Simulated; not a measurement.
# SiH₅ radical: search for a transition state

Aim: find the saddle point of a hydrogen abstraction that is to form H1–H3 and break H1–Si2, prove it by its vibrations, and relax downhill on both sides to see what it joins.

Method: PBE0-D4, def2-SVP first, then def2-TZVP; program: unnamed code, Gaussian basis.

126 further runs of the same task are left out: 126 set aside as unsound or not needed.

### 1 Starting geometry

The guess: 6 atoms, charge 0, spin multiplicity 2.

Atoms are counted from 1 here; the program's logs count them from 0.

Bond lengths: Si2–H4 1.453 Å, Si2–H5 1.453 Å, Si2–H6 1.453 Å. Angles: H4–Si2–H5 113.6°, H4–Si2–H6 113.6°, H5–Si2–H6 113.6°.

As a file:

```xyz
6

H    -1.08440   -0.62760   -0.23570
Si    0.51350    0.29360    0.10720
H    -1.92140   -1.10190   -0.40500
H     0.38730    0.74200    1.48400
H     0.53710    1.37970   -0.85820
H     1.56800   -0.68580   -0.09230
```

Distances that are to change: H1–H3 0.98 Å, H1–Si2 1.88 Å.

### 2 Relaxing the guess with the reacting distances held

File hold/in.yaml:

```yaml
crystal:
  periodic: [false, false, false]
  atoms:
    - {symbol: H, position_ang: [-1.084400, -0.627600, -0.235700]}
    - {symbol: Si, position_ang: [0.513500, 0.293600, 0.107200]}
    - {symbol: H, position_ang: [-1.921400, -1.101900, -0.405000]}
    - {symbol: H, position_ang: [0.387300, 0.742000, 1.484000]}
    - {symbol: H, position_ang: [0.537100, 1.379700, -0.858200]}
    - {symbol: H, position_ang: [1.568000, -0.685800, -0.092300]}
basis:
  gaussian: {orbitals: def2-SVP}
magnetization: {spin_polarized: true, initial_magnetization: 1}
hamiltonian: {xc: pbe0, dispersion: d4}
relax: {f_tol: 0.08, max_steps: 120, escape_saddle: false, constraints: [{distance: [0, 2]}, {distance: [0, 1]}]}
```

On the command line:

```bash
$ dft run in.yaml --threads 2 --pin off --events-out ev --progress --plain --max-ram 4352MiB
```

After this run come: A starting Hessian; Saddle search in the small basis; Saddle search in triple zeta; Vibrations at the point found; Relaxing after a step of 0.30 Å one way along the mode; Relaxing after a step of 0.30 Å the other way along the mode.

Before running it: what results should come out? Wanted: imaginary mode; barrier from the start side; barrier from the end side; energy of the step; pairs that change; zero-point energy at the saddle.

As calculated:

| quantity | value |
| --- | --- |
| imaginary mode | 695i cm⁻¹ |
| barrier from the start side | 2.3 kcal/mol |
| barrier from the end side | 14.9 kcal/mol |
| energy of the step | -12.6 kcal/mol |
| pairs that change | H1–H3 formed, H1–Si2 broken |
| zero-point energy at the saddle | 0.827 eV |

The point has a single imaginary mode (695i cm⁻¹), as a transition state must. Going downhill both ways gives the intended start and end. At PBE0-D4/def2-TZVP the electronic barrier is 2.3 kcal/mol, about 4 kT at 298 K, and the step runs 12.6 kcal/mol downhill. Lower complexes than these ends may exist.

Time and hardware: 134 of the runs behind this took 0.05 to 17 s of wall time each (median 1 s), on 2 threads of Arm Neoverse V2. Of these: PBE/def2-TZVPP, 0.1 s; PBE0/def2-TZVPP, 0.1 s; PBE0-D4/def2-TZVP relaxation (3 runs, 2 to 5 atoms), 0.15 to 1.4 s each; PBE0-D4/def2-SVP (2 runs, 6 atoms), 2.1 to 12 s each; PBE0-D4/def2-TZVP (2 runs, 6 atoms), 8.5 to 11 s each; PBE0-D4/def2-TZVP vibrational analysis (6 runs, 2 to 6 atoms), 0.2 to 17 s each. This isn't a like-for-like benchmark. The hosts were shared, and the program was a development build.
